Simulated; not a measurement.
# La2S3: what a guessed cell relaxes into, part 2 of 3

The task: take a trial cell of La2S3 to zero force and stress.

DFT PBE, scalar-relativistic, plane waves, PAW. The steps go on from the part before.

**3. A loose first relaxation**

File input.yaml:

```yaml
crystal:
  lattice:
    - [4.89121098, 0.0, 0.0]
    - [-2.44560549, 4.23591297, 0.0]
    - [0.0, 0.0, 7.72839884]
  atoms:
    - { symbol: La, position: [0.33333333, 0.66666667, 0.0] }
    - { symbol: La, position: [0.66666667, 0.33333333, 0.0] }
    - { symbol: S, position: [0.33333333, 0.66666667, 0.5] }
    - { symbol: S, position: [0.66666667, 0.33333333, 0.5] }
    - { symbol: S, position: [0.0, 0.0, 0.5] }
basis:
  ecutwfc: 420
kpoints:
  mp_grid: { grid: [6, 6, 2] }
hamiltonian:
  xc: pbe
scf:
  occupations: { method: gaussian, width: 0.1 }
  lower_state_search: "off"
output:
  forces: true
  stress: true
  eigenvalues: true
relax:
  adjacent_minimum: "off"
  f_tol: 0.04
  max_steps: 70
  cell: { stress_tol: 0.4 }
```

Launch:

```bash
> dft run input.yaml --threads 1 --pin off --max-ram 2560MiB --backend cpu --events-out ev --progress --plain --runs-dir out
```

Standard output:

```text
Warning: RAYON_NUM_THREADS=1 ignored (pool sized by the plan → 1); use --threads N
Engine: dft, aarch64-unknown-linux-gnu
Pseudopotentials: kind: paw
Pseudopotential: La, paw, valence charge 11, recommended cutoff 420 eV (normal), La.paw
Pseudopotential: S, paw, valence charge 6, recommended cutoff 420 eV (normal), S.paw
Functional definition: PBE
  parameter kappa = 0.804
  parameter beta = 0.06672455060314922
  exchange = pbe_x(kappa = kappa, mu = beta*pi^2/3)
  correlation = pbe_c(beta = beta)
Crystal: 5 atoms, lattice volume = 160.123 Å³
Basis set: ecut = 420 eV, 3091 PW (Γ), exchange–correlation on 72×72×108 points (8 copies of the dense FFT grid, shifted against one another)
Bands: 25, of which v1, the nominal top of the filled ones, is band 20 counted from 1 (19 counted from 0)
Symmetry: 24 space group operations
Space group: P6/mmm (ITA 191), of the structure as read, at distance tolerance 5.4e-5 Å
k-points: 14 of 72
Non-local potential: La, projectors of the file, l = 0: 3, l = 1: 2, l = 2: 2, l = 3: 3
Non-local potential: S, projectors of the file, l = 0: 2, l = 1: 2, l = 2: 2
PAW form: soft (Blöchl's): semilocal exchange-correlation on the pseudo side does not see the compensation charge
PAW one-centre angular grid: La, 590 points (default); XC on 64 Gauss nodes
PAW one-centre angular grid: S, 110 points (default); XC on 64 Gauss nodes
Initial density: superposition of atomic densities (neutral atoms: chi_scale 0, normalization atom), corrected by the library's trained network
Initial wavefunctions: pseudopotential atomic-orbital guess
Functional: x = pbe(κ = 0.804, μ = 0.2195149727645171), c = pbe(β = 0.06672455060314922)
SCF iter   1: F=—  HF=-15202.196965 eV  |F-HF|=—  |Δ(HF+E_count)|=         —  Δρ=3.65e-2  dr2=1.98e1  ethr=1.77e-3  ⟨swp⟩=5.4  Hψ=1572  notcnv=0
preconditioner: auto → Kerker (q_TF=auto, 2.165 Å⁻¹)  [metal: Δε(μ)=0.025 eV  Ē_g=7.764 eV  σ=0.100 eV  W_gap=0.14  n_scr=22 (ndim 8)  ℏωp=16.0 eV  f_vac=0.000  D(μ)=7.28/eV (n_scr^D=66)]
SCF iter   2: F=—  HF=-15201.357218 eV  |F-HF|=—  |Δ(HF+E_count)|=   8.40e-1  Δρ=1.64e-2  dr2=3.70e0  ethr=1.77e-3  ⟨swp⟩=3.5  Hψ=605  notcnv=0  defer=2
SCF iter   3: F=—  HF=-15201.166595 eV  |F-HF|=—  |Δ(HF+E_count)|=   1.91e-1  Δρ=6.02e-3  dr2=6.55e-2  ethr=1.77e-3  ⟨swp⟩=3.1  Hψ=497  notcnv=0  defer=1
SCF iter   4: F=—  HF=-15201.155506 eV  |F-HF|=—  |Δ(HF+E_count)|=   1.11e-2  Δρ=2.78e-3  dr2=7.19e-2  ethr=1.64e-4  ⟨swp⟩=3.3  Hψ=892  notcnv=0
SCF iter   5: F=—  HF=-15201.150388 eV  |F-HF|=—  |Δ(HF+E_count)|=   5.12e-3  Δρ=9.35e-4  dr2=6.37e-3  ethr=1.64e-4  ⟨swp⟩=2.4  Hψ=414  notcnv=0
SCF iter   6: F=—  HF=-15201.150507 eV  |F-HF|=—  |Δ(HF+E_count)|=   1.19e-4  Δρ=5.93e-4  dr2=8.01e-4  ethr=1.59e-5  ⟨swp⟩=2.1  Hψ=401  notcnv=0
SCF iter   7: F=—  HF=-15201.150429 eV  |F-HF|=—  |Δ(HF+E_count)|=   7.82e-5  Δρ=1.25e-4  dr2=3.13e-5  ethr=2.00e-6  ⟨swp⟩=2.1  Hψ=618  notcnv=0
SCF iter   8: F=—  HF=-15201.150565 eV  |F-HF|=—  |Δ(HF+E_count)|=   1.36e-4  Δρ=7.05e-5  dr2=1.39e-5  ethr=7.81e-8  ⟨swp⟩=2.4  Hψ=638  notcnv=0
SCF iter   9: F=—  HF=-15201.150564 eV  |F-HF|=—  |Δ(HF+E_count)|=   1.35e-6  Δρ=1.48e-5  dr2=4.72e-7  ethr=3.49e-8  ⟨swp⟩=2.7  Hψ=615  notcnv=0
SCF iter  10: F=-15201.150564 eV  HF=-15201.150564 eV  |F-HF|=3.67e-8  |Δ(HF+E_count)|=   2.23e-7  Δρ=4.58e-6  dr2=9.16e-8  ethr=2.50e-10  ⟨swp⟩=8.1  Hψ=1796  notcnv=0
SCF 1 converged in 10 iterations: F = -15201.150564 eV  dr2 = 9.16e-8
relax step   1: F+E_penalty+E_count = -15201.15056394 eV  Δ(F+E_penalty+E_count) = +0.000e0 eV  max|allowed force component| = 1.781e-16 eV/Å  Δτ_max = 0.0000 Å  P = -3.783 GPa  Ω = 160.123 Å³  (10 SCF iters, dr2 threshold 1.00e-7 eV, accepted)
Crystal: 5 atoms, lattice volume = 151.261 Å³
Basis set: ecut = 420 eV, 2971 PW (Γ), exchange–correlation on 72×72×108 points (8 copies of the dense FFT grid, shifted against one another)
Initial density: handed on by an earlier stage of this run
Initial wavefunctions: those handed on with the density
SCF iter   1: F=—  HF=-15201.830425 eV  |F-HF|=—  |Δ(HF+E_count)|=         —  Δρ=1.55e-2  dr2=2.78e0  ethr=3.10e-3  ⟨swp⟩=9.4  Hψ=1885  notcnv=0
preconditioner: auto → Kerker (q_TF=auto, 2.186 Å⁻¹)  [metal: Δε(μ)=0.084 eV  Ē_g=7.983 eV  σ=0.100 eV  W_gap=0.42  n_scr=22 (ndim 8)  ℏωp=17.0 eV  f_vac=0.000  D(μ)=6.04/eV (n_scr^D=42)]
SCF iter   2: F=—  HF=-15201.662389 eV  |F-HF|=—  |Δ(HF+E_count)|=   1.68e-1  Δρ=3.98e-3  dr2=1.90e-1  ethr=3.10e-3  ⟨swp⟩=2.7  Hψ=522  notcnv=0  defer=1
SCF iter   3: F=—  HF=-15201.645241 eV  |F-HF|=—  |Δ(HF+E_count)|=   1.71e-2  Δρ=1.82e-3  dr2=3.95e-2  ethr=4.76e-4  ⟨swp⟩=2.4  Hψ=406  notcnv=0  defer=1
SCF iter   4: F=—  HF=-15201.642132 eV  |F-HF|=—  |Δ(HF+E_count)|=   3.11e-3  Δρ=1.24e-3  dr2=8.07e-3  ethr=9.88e-5  ⟨swp⟩=2.1  Hψ=446  notcnv=0  defer=1
SCF iter   5: F=—  HF=-15201.641972 eV  |F-HF|=—  |Δ(HF+E_count)|=   1.60e-4  Δρ=4.81e-4  dr2=2.49e-3  ethr=2.02e-5  ⟨swp⟩=1.3  Hψ=370  notcnv=0  defer=1
SCF iter   6: F=—  HF=-15201.641893 eV  |F-HF|=—  |Δ(HF+E_count)|=   7.84e-5  Δρ=3.09e-4  dr2=1.14e-3  ethr=6.22e-6  ⟨swp⟩=1.1  Hψ=374  notcnv=0  defer=1
SCF iter   7: F=—  HF=-15201.641825 eV  |F-HF|=—  |Δ(HF+E_count)|=   6.81e-5  Δρ=1.14e-4  dr2=1.48e-4  ethr=2.84e-6  ⟨swp⟩=1.0  Hψ=349  notcnv=0  defer=1
SCF iter   8: F=—  HF=-15201.641874 eV  |F-HF|=—  |Δ(HF+E_count)|=   4.91e-5  Δρ=1.26e-5  dr2=6.81e-7  ethr=3.70e-7  ⟨swp⟩=1.3  Hψ=362  notcnv=0  defer=1
SCF iter   9: F=-15201.641874 eV  HF=-15201.641875 eV  |F-HF|=1.67e-7  |Δ(HF+E_count)|=   3.24e-7  Δρ=5.59e-6  dr2=2.25e-7  ethr=1.25e-9  ⟨swp⟩=10.1  Hψ=2048  notcnv=0
SCF 2 converged in 9 iterations: F = -15201.641874 eV  dr2 = 2.25e-7
relax step   2: F+E_penalty+E_count = -15201.64187434 eV  Δ(F+E_penalty+E_count) = -4.913e-1 eV  max|allowed force component| = 1.855e-16 eV/Å  Δτ_max = 0.0000 Å  P = -3.271 GPa  Ω = 151.261 Å³  energy of the carried Pulay correction = +2.536e-4 eV  (9 SCF iters, dr2 threshold 5.00e-7 eV, accepted)
Crystal: 5 atoms, lattice volume = 143.917 Å³
Basis set: ecut = 420 eV, 2825 PW (Γ), exchange–correlation on 72×72×108 points (8 copies of the dense FFT grid, shifted against one another)
iter 1 solved again at ethr=2.71e-3 eV; its pass at ethr=3.10e-3 eV (dr2=1.09e0 eV) is discarded
SCF iter   1: F=—  HF=-15202.284930 eV  |F-HF|=—  |Δ(HF+E_count)|=         —  Δρ=1.09e-2  dr2=1.09e0  ethr=2.71e-3  ⟨swp⟩=1.0  Hψ=2619  notcnv=0
preconditioner: auto → Kerker (q_TF=auto, 2.204 Å⁻¹)  [metal: Δε(μ)=0.052 eV  Ē_g=8.646 eV  σ=0.100 eV  W_gap=0.28  n_scr=22 (ndim 8)  ℏωp=17.9 eV  f_vac=0.000  D(μ)=6.70/eV (n_scr^D=54)]
SCF iter   2: F=—  HF=-15202.199887 eV  |F-HF|=—  |Δ(HF+E_count)|=   8.50e-2  Δρ=2.96e-3  dr2=6.70e-2  ethr=2.71e-3  ⟨swp⟩=2.3  Hψ=470  notcnv=0
SCF iter   3: F=—  HF=-15202.193588 eV  |F-HF|=—  |Δ(HF+E_count)|=   6.30e-3  Δρ=1.39e-3  dr2=4.45e-3  ethr=1.68e-4  ⟨swp⟩=2.6  Hψ=528  notcnv=0
SCF iter   4: F=—  HF=-15202.193132 eV  |F-HF|=—  |Δ(HF+E_count)|=   4.57e-4  Δρ=4.15e-4  dr2=6.58e-4  ethr=1.11e-5  ⟨swp⟩=2.2  Hψ=587  notcnv=0
SCF iter   5: F=—  HF=-15202.193149 eV  |F-HF|=—  |Δ(HF+E_count)|=   1.79e-5  Δρ=1.45e-4  dr2=5.15e-5  ethr=1.64e-6  ⟨swp⟩=1.7  Hψ=419  notcnv=0
SCF iter   6: F=—  HF=-15202.193143 eV  |F-HF|=—  |Δ(HF+E_count)|=   6.58e-6  Δρ=3.76e-5  dr2=4.27e-6  ethr=1.29e-7  ⟨swp⟩=2.4  Hψ=567  notcnv=0
SCF iter   7: F=-15202.193144 eV  HF=-15202.193144 eV  |F-HF|=1.39e-7  |Δ(HF+E_count)|=   1.45e-6  Δρ=7.99e-6  dr2=2.92e-7  ethr=1.25e-9  ⟨swp⟩=9.2  Hψ=2115  notcnv=0
SCF 3 converged in 7 iterations: F = -15202.193144 eV  dr2 = 2.92e-7
relax step   3: F+E_penalty+E_count = -15202.19314421 eV  Δ(F+E_penalty+E_count) = -5.513e-1 eV  max|allowed force component| = 1.767e-16 eV/Å  Δτ_max = 0.0000 Å  P = -2.972 GPa  Ω = 143.917 Å³  energy of the carried Pulay correction = +4.747e-4 eV  (7 SCF iters, dr2 threshold 5.00e-7 eV, accepted)
[... from here on, the SCF cycles and remarks between the steps are left out ...]
relax step   4: F+E_penalty+E_count = -15202.81249961 eV  Δ(F+E_penalty+E_count) = -6.194e-1 eV  max|allowed force component| = 4.441e-16 eV/Å  Δτ_max = 0.0000 Å  P = -2.563 GPa  Ω = 137.395 Å³  energy of the carried Pulay correction = +6.802e-4 eV  (8 SCF iters, dr2 threshold 5.00e-7 eV, accepted)
relax step   5: F+E_penalty+E_count = -15203.49959833 eV  Δ(F+E_penalty+E_count) = -6.871e-1 eV  max|allowed force component| = 1.480e-16 eV/Å  Δτ_max = 0.0000 Å  P = -1.338 GPa  Ω = 131.495 Å³  energy of the carried Pulay correction = +8.740e-4 eV  (7 SCF iters, dr2 threshold 5.00e-7 eV, accepted)
relax step   6: F+E_penalty+E_count = -15204.26307056 eV  Δ(F+E_penalty+E_count) = -7.635e-1 eV  max|allowed force component| = 7.772e-17 eV/Å  Δτ_max = 0.0000 Å  P = +0.801 GPa  Ω = 126.706 Å³  energy of the carried Pulay correction = +1.037e-3 eV  (7 SCF iters, dr2 threshold 5.00e-7 eV, accepted)
relax step   7: F+E_penalty+E_count = -15204.84991413 eV  Δ(F+E_penalty+E_count) = -5.868e-1 eV  max|allowed force component| = 3.701e-17 eV/Å  Δτ_max = 0.0000 Å  P = +3.951 GPa  Ω = 125.587 Å³  energy of the carried Pulay correction = +1.074e-3 eV  (9 SCF iters, dr2 threshold 5.00e-7 eV, accepted)
relax step   8: F+E_penalty+E_count = -15205.15224017 eV  Δ(F+E_penalty+E_count) = -3.023e-1 eV  max|allowed force component| = 1.850e-16 eV/Å  Δτ_max = 0.0000 Å  P = +3.286 GPa  Ω = 135.204 Å³  energy of the carried Pulay correction = +7.454e-4 eV  (8 SCF iters, dr2 threshold 5.00e-7 eV, accepted)
relax step   9: F+E_penalty+E_count = -15205.35819204 eV  Δ(F+E_penalty+E_count) = -2.060e-1 eV  max|allowed force component| = 3.104e-16 eV/Å  Δτ_max = 0.0000 Å  P = +0.635 GPa  Ω = 149.207 Å³  energy of the carried Pulay correction = +3.045e-4 eV  (9 SCF iters, dr2 threshold 5.00e-7 eV, accepted)
relax step  10: F+E_penalty+E_count = -15205.56047915 eV  Δ(F+E_penalty+E_count) = -2.023e-1 eV  max|allowed force component| = 1.073e-16 eV/Å  Δτ_max = 0.0000 Å  P = +1.053 GPa  Ω = 158.837 Å³  energy of the carried Pulay correction = +2.283e-5 eV  (9 SCF iters, dr2 threshold 5.00e-7 eV, accepted)
relax step  11: F+E_penalty+E_count = -15205.67586409 eV  Δ(F+E_penalty+E_count) = -1.154e-1 eV  max|allowed force component| = 4.025e-17 eV/Å  Δτ_max = 0.0000 Å  P = +1.017 GPa  Ω = 169.087 Å³  energy of the carried Pulay correction = -2.589e-4 eV  (9 SCF iters, dr2 threshold 5.00e-7 eV, accepted)
relax step  12: F+E_penalty+E_count = -15205.69910796 eV  Δ(F+E_penalty+E_count) = -2.324e-2 eV  max|allowed force component| = 3.446e-17 eV/Å  Δτ_max = 0.0000 Å  P = +0.010 GPa  Ω = 177.299 Å³  energy of the carried Pulay correction = -4.719e-4 eV  (9 SCF iters, dr2 threshold 5.00e-7 eV, accepted)
relax step  13: F+E_penalty+E_count = -15205.88000091 eV  Δ(F+E_penalty+E_count) = -1.809e-1 eV  max|allowed force component| = 3.701e-17 eV/Å  Δτ_max = 0.0000 Å  P = +1.063 GPa  Ω = 177.299 Å³  stress off target by 1.60e0 GPa  SCF on the basis re-selected at this cell (its energy is not comparable with the rows above)  (7 SCF iters)
relax step  14: F+E_penalty+E_count = -15206.00083944 eV  Δ(F+E_penalty+E_count) = -1.208e-1 eV  max|allowed force component| = 9.252e-18 eV/Å  Δτ_max = 0.0000 Å  P = +1.047 GPa  Ω = 189.694 Å³  energy of the carried Pulay correction = -3.370e-4 eV  (10 SCF iters, dr2 threshold 5.00e-7 eV, accepted)
relax step  15: F+E_penalty+E_count = -15206.09567725 eV  Δ(F+E_penalty+E_count) = -9.484e-2 eV  max|allowed force component| = 8.038e-18 eV/Å  Δτ_max = 0.0000 Å  P = +0.586 GPa  Ω = 203.731 Å³  energy of the carried Pulay correction = -8.298e-4 eV  (12 SCF iters, dr2 threshold 5.00e-7 eV, accepted)
relax step  16: F+E_penalty+E_count = -15206.14259879 eV  Δ(F+E_penalty+E_count) = -4.692e-2 eV  max|allowed force component| = 9.368e-18 eV/Å  Δτ_max = 0.0000 Å  P = +0.842 GPa  Ω = 216.563 Å³  energy of the carried Pulay correction = -1.232e-3 eV  (12 SCF iters, dr2 threshold 5.00e-7 eV, accepted)
relax step  17: F+E_penalty+E_count = -15206.16150624 eV  Δ(F+E_penalty+E_count) = -1.891e-2 eV  max|allowed force component| = 9.252e-18 eV/Å  Δτ_max = 0.0000 Å  P = +0.034 GPa  Ω = 226.575 Å³  energy of the carried Pulay correction = -1.520e-3 eV  (10 SCF iters, dr2 threshold 5.00e-7 eV, accepted)
Basis set: ecut = 420 eV, 4439 PW (Γ), exchange–correlation on 96×96×72 points (8 copies of the dense FFT grid, shifted against one another)
iter 1 solved again at ethr=1.87e-7 eV; its pass at ethr=3.10e-3 eV (dr2=7.48e-5 eV) is discarded
SCF iter   1: F=—  HF=-15206.175437 eV  |F-HF|=—  |Δ(HF+E_count)|=         —  Δρ=2.88e-4  dr2=3.05e-5  ethr=1.87e-7  ⟨swp⟩=5.1  Hψ=2948  notcnv=0
preconditioner: auto → LDOS  [metal: Δε(μ)=0.037 eV  Ē_g=4.548 eV  σ=0.100 eV  W_gap=0.20  n_scr=26 (ndim 8)  ℏωp=12.1 eV  f_vac=0.012  D(μ)=10.93/eV (n_scr^D=82)  β→1.0]
SCF iter   2: F=—  HF=-15206.175593 eV  |F-HF|=—  |Δ(HF+E_count)|=   1.56e-4  Δρ=6.80e-5  dr2=1.50e-5  ethr=7.64e-8  ⟨swp⟩=2.0  Hψ=639  notcnv=0
SCF iter   3: F=—  HF=-15206.175592 eV  |F-HF|=—  |Δ(HF+E_count)|=   4.01e-7  Δρ=5.95e-5  dr2=2.09e-5  ethr=3.75e-8  ⟨swp⟩=2.5  Hψ=653  notcnv=0
SCF iter   4: F=—  HF=-15206.175589 eV  |F-HF|=—  |Δ(HF+E_count)|=   2.95e-6  Δρ=3.41e-5  dr2=6.96e-6  ethr=3.75e-8  ⟨swp⟩=1.5  Hψ=364  notcnv=0
SCF iter   5: F=—  HF=-15206.175589 eV  |F-HF|=—  |Δ(HF+E_count)|=   3.25e-7  Δρ=7.50e-6  dr2=3.76e-7  ethr=1.74e-8  ⟨swp⟩=1.6  Hψ=392  notcnv=0
SCF iter   6: F=—  HF=-15206.175684 eV  |F-HF|=—  |Δ(HF+E_count)|=   9.53e-5  Δρ=1.82e-6  dr2=2.00e-8  ethr=9.41e-10  ⟨swp⟩=2.2  Hψ=534  notcnv=0
SCF iter   7: F=—  HF=-15206.175684 eV  |F-HF|=—  |Δ(HF+E_count)|=   4.31e-9  Δρ=8.98e-7  dr2=7.23e-9  ethr=4.99e-11  ⟨swp⟩=2.0  Hψ=480  notcnv=0
SCF iter   8: F=-15206.175684 eV  HF=-15206.175684 eV  |F-HF|=1.18e-10  |Δ(HF+E_count)|=  9.46e-11  Δρ=2.66e-7  dr2=4.34e-10  ethr=8.00e-12  ⟨swp⟩=7.4  Hψ=1471  notcnv=0
SCF 18 converged in 8 iterations: F = -15206.175684 eV  dr2 = 4.34e-10
relax step  18: F+E_penalty+E_count = -15206.17568443 eV  Δ(F+E_penalty+E_count) = -1.418e-2 eV  max|allowed force component| = 9.368e-18 eV/Å  Δτ_max = 0.0000 Å  P = +0.150 GPa  Ω = 226.575 Å³  stress off target by 1.84e-1 GPa  SCF on the basis re-selected at this cell (its energy is not comparable with the rows above)  (8 SCF iters)
basis re-selected at this cell: Δ(F+E_penalty+E_count) = -1.418e-2 eV, ΔP = +0.116 GPa vs the last step (what re-selecting the basis moved, of the pressure what is left beyond the Pulay correction that the steps carried, after the strain that the cell walked since its last selection, with what the two solves' SCF thresholds leave and, on support functions, any second-order correction that the steps lacked; it is no measure of the basis error at this ecutwfc). The dense FFT grid was sized anew with the basis: this SCF ran on 48×48×36 points, the steps before it on 45×45×36, so part of this shift can come from that change (see relax.cell in the input reference). This SCF's stress stands 1.84e-1 GPa from its target on what of the cell is left free (relax.cell.stress_tol is 4.00e-1 GPa) and its largest allowed force component is 9.37e-18 eV/Å (relax.f_tol is 4.00e-2 eV/Å): within both
SCF converged after 8 iterations
Free energy (F): -15206.175684 eV
Harris-Foulkes:  -15206.175684 eV  (|F-HF|=1.18e-10)
Internal energy: -15206.121047 eV  (E = F + TS)
E sigma→0 (E₀):  -15206.148366 eV
Entropy (-TS):   -0.054637 eV (-10.927 meV/atom)
Fermi energy:    3.335850 eV
--- Per-component energies (eV) ---
  E_band       = -296.482358
  E_kinetic    = 694.847429
  E_local      = -1831.327988  (includes V_loc(G=0)·N_el)
  E_nonlocal   = 287.631667
  E_hartree    = 623.907348
  E_xc         = -561.098155
  E_vxc        = -545.193551  (∫ρ·V_xc dr)
  E_paw        = -12641.108021  (= ΣΔE_a)
  E_vpaw       = -150.254372  (= ΣTr[D̂ρ^β])
  E_aug_tail   = 0.000005  (compensation charges beyond the density's cutoff)
  E_ewald      = -1778.973331
  E_smearing   = -0.054637  (= −TS)
  E_closure    = 0.000000  (closes the sum)
  Σ components = -15206.175684   (vs F -15206.175684, Δ=0.00e0)
--- Forces (eV/Å), atoms counted from 1 ---
  atom   1  La     0.00000000     0.00000000     0.00000000
  atom   2  La     0.00000000    -0.00000000     0.00000000
  atom   3  S     -0.00000000     0.00000000     0.00000000
  atom   4  S      0.00000000    -0.00000000     0.00000000
  atom   5  S     -0.00000000     0.00000000     0.00000000
  max |Σ_I F_I| component: 5.78e-19 eV/Å
--- Stress (GPa, compression-positive) ---
        0.183668       0.000000       0.000000
       -0.000000       0.183668       0.000000
        0.000000       0.000000       0.082118
  P = ⅓ Tr σ = 0.1498 GPa (1.498 kbar)
--- Band table (eV; the first three rows and the last of 14) ---
  k-point 0: bands = ["-29.9361", "-29.9024", "-13.9281", "-13.9281", "-13.7444", "-13.7079", "-13.7079", "-13.6946", "-8.4150", "-8.2153", "-6.8045", "1.4231", "1.4231", "1.8885", "1.8885", "2.3689", "2.5061", "2.6245", "3.1881", "3.2307", "3.2307", "4.3594", "4.3594", "4.3638", "4.3638"]
  k-point 1: bands = ["-29.9323", "-29.8987", "-14.0908", "-14.0269", "-13.9220", "-13.9220", "-13.7029", "-13.7029", "-7.0914", "-6.8732", "-6.7434", "-0.4677", "-0.2889", "0.7400", "0.7400", "1.4408", "1.4408", "2.1201", "3.3194", "3.3194", "3.6953", "4.3877", "4.3877", "4.6312", "4.6312"]
  k-point 2: bands = ["-29.9341", "-29.9044", "-13.9322", "-13.9172", "-13.7415", "-13.7194", "-13.7036", "-13.6975", "-8.4022", "-8.2269", "-6.8078", "1.3440", "1.3970", "2.0069", "2.0122", "2.3783", "2.4982", "2.5415", "3.1709", "3.2097", "3.3725", "4.1699", "4.2262", "4.3331", "4.3924"]
  k-point 13: bands = ["-29.9156", "-29.9156", "-14.0589", "-14.0589", "-13.9451", "-13.8135", "-13.8135", "-13.6785", "-6.9591", "-6.9591", "-6.8035", "-0.3762", "-0.3762", "0.6304", "1.0410", "1.0410", "1.8032", "2.5396", "3.2638", "3.2638", "3.6254", "3.6254", "3.8463", "4.8282", "4.8282"]
--- Relaxed structure (16 steps of the walk, 16 accepted, 2 SCFs on fresh bases) ---
  F+E_penalty+E_count = -15206.17568443 eV   max|allowed force component| = 9.368e-18 eV/Å   (the final SCF, on the basis selected at the relaxed cell)
  cell:  # Å, volume = 226.5748 Å³
    - [7.089849096067941, 0.0, 0.0]
    - [-3.5449245480339706, 6.139989426192977, 0.0]
    - [0.0, 0.0, 5.204835106994036]
  atoms:
    - { symbol: La, position: [0.3333333333333333, 0.6666666666666666, 0.0] }
    - { symbol: La, position: [0.6666666666666666, 0.3333333333333333, 0.0] }
    - { symbol: S, position: [0.3333333333333333, 0.6666666666666666, 0.5] }
    - { symbol: S, position: [0.6666666666666666, 0.3333333333333333, 0.5] }
    - { symbol: S, position: [-8.942418841159863e-34, -1.005950791524425e-34, 0.5] }
```

It took 71 s on 1 thread of Arm Neoverse V2, shared host; peak memory 0.46 GiB.

Relaxation path:

```csv
step,E - E(step 1) (eV/cell),largest force component (eV/Å),pressure (GPa),volume (Å³)
1,0.0000,0.0000,-3.78,160.12
2,-0.4913,0.0000,-3.27,151.26
3,-1.0426,0.0000,-2.97,143.92
4,-1.6619,0.0000,-2.56,137.40
5,-2.3490,0.0000,-1.34,131.50
6,-3.1125,0.0000,0.80,126.71
7,-3.6994,0.0000,3.95,125.59
8,-4.0017,0.0000,3.29,135.20
9,-4.2076,0.0000,0.64,149.21
10,-4.4099,0.0000,1.05,158.84
11,-4.5253,0.0000,1.02,169.09
12,-4.5485,0.0000,0.01,177.30
13,-4.7294,0.0000,1.06,177.30
14,-4.8503,0.0000,1.05,189.69
15,-4.9451,0.0000,0.59,203.73
16,-4.9920,0.0000,0.84,216.56
17,-5.0109,0.0000,0.03,226.57
18,-5.0251,0.0000,0.15,226.57
```

Step 1 is the start. Steps 13, 18 each repeat the geometry before them on a plane-wave basis chosen anew, so the energy can jump there without any move.

|  | before | after | change |
| --- | --- | --- | --- |
| a (Å) | 4.891 | 7.090 | +45.0 % |
| b (Å) | 4.891 | 7.090 | +45.0 % |
| c (Å) | 7.728 | 5.205 | -32.7 % |
| volume (Å³/atom) | 32.02 | 45.31 | +41.5 % |
| shortest distance (Å) | 2.824 | 2.602 | -7.8 % |
| space group (0.01 Å) | P6/mmm | P6/mmm | same |


The run keeps the 24 symmetry operations of the start, so it could not have lowered the symmetry.

[end of part 2 of 3]
